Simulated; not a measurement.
# SnO: the cost of one run

Program: an electronic-structure code. Level of theory: DFT PBE+D3(BJ), scalar-relativistic, plane waves, PAW. These are calculated values, not measurements.

1 further run of the same task is left out (set aside as unsound or not needed).

**1. The system as given**

The structure is triclinic, space group P-1 (No. 2). Conventional cell: a = 3.376 Å, b = 3.940 Å, c = 22.827 Å, α = 90.00°, β = 90.00°, γ = 90.00°. Sn (site symmetry 1) has 3 O at 2.14 to 2.17 Å as nearest neighbours. O (site symmetry 1) is surrounded by 3 Sn at 2.14 to 2.17 Å.

Coordinates:

```
CELL_PARAMETERS angstrom
3.93973 0.00000 0.00000
0.00000 3.37629 0.00000
0.00000 0.00000 22.82681
ATOMIC_POSITIONS crystal
Sn 0.12895 0.25000 0.31382
Sn 0.62895 0.75000 0.19714
O 0.43105 0.75000 0.28463
O 0.93105 0.25000 0.22632
Sn 0.62895 0.91667 0.59697
Sn 0.12895 0.41667 0.48029
O 0.32684 0.41667 0.56778
O 0.82684 0.91667 0.50947
```

This is the geometry of the first run shown, built on a cell relaxed beforehand with the same method.

**2. Plan of the line**

Atoms count from 1 in the order of the input.

The upper layer of a bilayer is slid over the lower one; relaxed at each slide: nothing; the origin of the map has Sn6 above Sn1; the distance between the facing planes is held at 3.80 Å.

First coordinate, slide of the upper layer along the first cell vector, from Sn6 above Sn1: 6 values from 0.000 to 0.833, periodic. Second coordinate, slide of the upper layer along the second cell vector, from Sn6 above Sn1: 6 values from 0.000 to 0.833, periodic.

Nothing else is relaxed. Points are written as (first, second).

The two vectors of the plane (Å): (3.940, 0.000, 0.000); (0.000, 3.376, 0.000).

**3. Grid point (0/6, 1/6) of the map's two axes**

The cell repeats along c, and a dipole correction in the vacuum removes the field between the copies.

Input file input.yaml:

```yaml
crystal:
  lattice:
    - [3.9397257363, 0.0, 0.0]
    - [0.0, 3.3762903393, 0.0]
    - [0.0, 0.0, 22.826812096]
  atoms:
    - { symbol: Sn, position: [0.1289479772, 0.25, 0.3138154385] }
    - { symbol: Sn, position: [0.6289479772, 0.75, 0.1971365945] }
    - { symbol: O, position: [0.4310520228, 0.75, 0.2846288094] }
    - { symbol: O, position: [-0.0689479772, 0.25, 0.2263232236] }
    - { symbol: Sn, position: [0.6289479772, 0.9166666667, 0.5969651846] }
    - { symbol: Sn, position: [0.1289479772, 0.4166666667, 0.4802863405] }
    - { symbol: O, position: [0.3268439316, 0.4166666667, 0.5677785554] }
    - { symbol: O, position: [0.8268439316, 0.9166666667, 0.5094729697] }
basis:
  ecutwfc: 420
kpoints:
  mp_grid: { grid: [7, 8, 1] }
hamiltonian:
  xc: pbe
  pseudopotentials: { kind: paw, paw: { folder: soft_1 } }
  dispersion: d3bj
scf:
  occupations: { method: gaussian, width: 0.05 }
output:
  forces: true
  eigenvalues: true
efield:
  axis: 3
  dipole_correction: true
  ramp_width: 0.04
```

Run with:

```sh
dft run input.yaml --threads 2 --pin off --max-ram 6144MiB --backend cpu --events-out ev --progress --plain --runs-dir out
```

Q: Estimate wall time and peak memory on 2 threads of Intel Xeon 6975P-C (Granite Rapids), shared host.

About 14 s, with a peak of 0.67 GiB.
